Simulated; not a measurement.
# Molecular dynamics of Th4H8S

Input:

```yaml
accuracy: low
crystal:
  lattice:
    - [5.798276, 0.0, 0.0]
    - [-2.899138, 5.805678, 0.0]
    - [0.0, 0.0, 17.395638]
  atoms:
    - { symbol: Th, position: [0.0, 0.0, 0.0574857] }
    - { symbol: H, position: [0.68351439, 0.93014204, 0.14055897] }
    - { symbol: H, position: [0.24605363, 0.92996181, 0.1406847] }
    - { symbol: Th, position: [0.29114578, 0.58241558, 0.16571538] }
    - { symbol: H, position: [0.36992509, 0.32602614, 0.07551858] }
    - { symbol: H, position: [0.95605498, 0.32535908, 0.07570504] }
    - { symbol: Th, position: [0.63148985, 0.26336481, 0.17007127] }
    - { symbol: H, position: [0.31087169, 0.28623583, 0.23653433] }
    - { symbol: H, position: [0.97510885, 0.2858879, 0.23626714] }
    - { symbol: Th, position: [0.96598405, 0.93169905, 0.24465004] }
    - { symbol: H, position: [-0.04455321, 0.58337472, 0.22616854] }
    - { symbol: H, position: [0.62816577, 0.58380007, 0.22588308] }
    - { symbol: S, position: [0.45903464, 0.91751229, 0.28839972] }
basis:
  ecutwfc: 420.0
kpoints:
  mp_grid: { grid: [2, 2, 1] }
hamiltonian:
  xc: pbe
scf:
  occupations: { method: fermi_dirac, width: 0.1 }
  lower_state_search: "off"
md:
  timestep: 0.5
  n_steps: 190
  ensemble: nvt_nose_hoover
  temperature: 500.0
  initial_velocities: maxwell_boltzmann
  seed: 565885
  nose_hoover: { tau: 50.0, chain_length: 3 }
  constraints: [{ sites: [0] }]
```

Run as:

```bash
$ dft run input.yaml --threads 1 --pin off --max-ram 3072MiB --backend cpu --events-out ev --progress --plain --runs-dir out
```

It starts from a relaxed structure.

Output, in part (step lines):

```
md step     0: t =     0.00 fs  T =   500.0 K  F+E_penalty+E_count = -53967.67692658 eV  E_kin = 0.775560 eV  conserved = -53966.90136659 eV  (10 SCF iters)
md step     1: t =     0.50 fs  T =   497.7 K  F+E_penalty+E_count = -53967.67336227 eV  E_kin = 0.772005 eV  conserved = -53966.90135763 eV  (8 SCF iters)
md step     2: t =     1.00 fs  T =   491.5 K  F+E_penalty+E_count = -53967.66366335 eV  E_kin = 0.762330 eV  conserved = -53966.90133441 eV  (8 SCF iters)
md step     3: t =     1.50 fs  T =   481.5 K  F+E_penalty+E_count = -53967.64820021 eV  E_kin = 0.746907 eV  conserved = -53966.90129804 eV  (8 SCF iters)
md step     4: t =     2.00 fs  T =   468.3 K  F+E_penalty+E_count = -53967.62755152 eV  E_kin = 0.726315 eV  conserved = -53966.90125028 eV  (8 SCF iters)
md step     5: t =     2.50 fs  T =   452.1 K  F+E_penalty+E_count = -53967.60247663 eV  E_kin = 0.701315 eV  conserved = -53966.90119319 eV  (3 SCF iters)
md step     6: t =     3.00 fs  T =   433.8 K  F+E_penalty+E_count = -53967.57387988 eV  E_kin = 0.672813 eV  conserved = -53966.90112951 eV  (3 SCF iters)
md step     7: t =     3.50 fs  T =   413.8 K  F+E_penalty+E_count = -53967.54276859 eV  E_kin = 0.641815 eV  conserved = -53966.90106243 eV  (3 SCF iters)
[... lines left out ...]
md step   188: t =    94.00 fs  T =   333.2 K  F+E_penalty+E_count = -53966.99166690 eV  E_kin = 0.516835 eV  conserved = -53966.90072487 eV  (3 SCF iters)
md step   189: t =    94.50 fs  T =   337.0 K  F+E_penalty+E_count = -53966.99546299 eV  E_kin = 0.522787 eV  conserved = -53966.90071239 eV  (3 SCF iters)
md step   190: t =    95.00 fs  T =   341.5 K  F+E_penalty+E_count = -53967.00020949 eV  E_kin = 0.529714 eV  conserved = -53966.90070011 eV  (8 SCF iters)
```

The steps, from the saved trajectory:

| time (fs) | T (K) | potential energy less start (eV) | conserved less start (meV/atom) |
| --- | --- | --- | --- |
| 0.0 | 500 | 0.000 | 0.00 |
| 3.0 | 434 | 0.103 | 0.02 |
| 6.0 | 313 | 0.291 | 0.05 |
| 9.0 | 254 | 0.385 | 0.05 |
| 12.0 | 267 | 0.366 | 0.03 |
| 15.0 | 298 | 0.324 | 0.03 |
| 18.0 | 317 | 0.301 | 0.03 |
| 21.0 | 327 | 0.294 | 0.03 |
| 24.0 | 327 | 0.303 | 0.03 |
| 27.0 | 322 | 0.322 | 0.04 |
| 30.0 | 321 | 0.338 | 0.03 |
| 33.0 | 310 | 0.368 | 0.03 |
| 36.0 | 272 | 0.442 | 0.04 |
| 39.0 | 231 | 0.519 | 0.05 |
| 42.0 | 237 | 0.525 | 0.05 |
| 45.0 | 288 | 0.463 | 0.04 |
| 48.0 | 343 | 0.400 | 0.03 |
| 51.0 | 369 | 0.384 | 0.03 |
| 54.0 | 366 | 0.415 | 0.03 |
| 57.0 | 350 | 0.464 | 0.04 |
| 60.0 | 346 | 0.493 | 0.04 |
| 63.0 | 348 | 0.512 | 0.04 |
| 66.0 | 360 | 0.513 | 0.04 |
| 69.0 | 402 | 0.467 | 0.03 |
| 72.0 | 423 | 0.455 | 0.02 |
| 75.0 | 380 | 0.540 | 0.04 |
| 78.0 | 310 | 0.661 | 0.05 |
| 81.0 | 265 | 0.743 | 0.05 |
| 84.0 | 261 | 0.759 | 0.05 |
| 87.0 | 286 | 0.731 | 0.04 |
| 90.0 | 310 | 0.704 | 0.04 |
| 93.0 | 327 | 0.691 | 0.05 |

All steps were run. The conserved energy stayed within 0.054 meV per atom of its start (net change 0.051 meV per atom), so the integration is sound. The mean temperature of the second half is 32 % below the set value. A run of 0.095 ps of so small a system gives no equilibrium averages. Limits of this set-up: coarse k mesh, thin slab, slab without dipole correction, low accuracy level.

Mean squared displacements from the first frame to the last: Th 0.03 Å², H 0.51 Å², S 0.02 Å².

Last frame:

```xyz
13
Lattice="5.7983 0.0000 0.0000 -2.8991 5.8057 0.0000 0.0000 0.0000 17.3956" Properties=species:S:1:pos:R:3
Th 0.000 0.000 1.000
H 0.405 5.639 1.156
H -1.459 5.292 2.613
Th 0.085 3.379 2.998
H 1.058 2.038 1.438
H 4.636 2.078 1.237
Th 2.867 1.475 2.827
H 1.216 1.924 4.331
H 5.005 1.820 4.381
Th 2.948 5.655 4.357
H -1.882 3.481 3.980
H 2.149 4.057 3.109
S 0.066 5.422 5.074
```

The run took 12 min on 1 thread of Arm Neoverse V2, with other jobs on the host, peak memory 0.74 GiB.
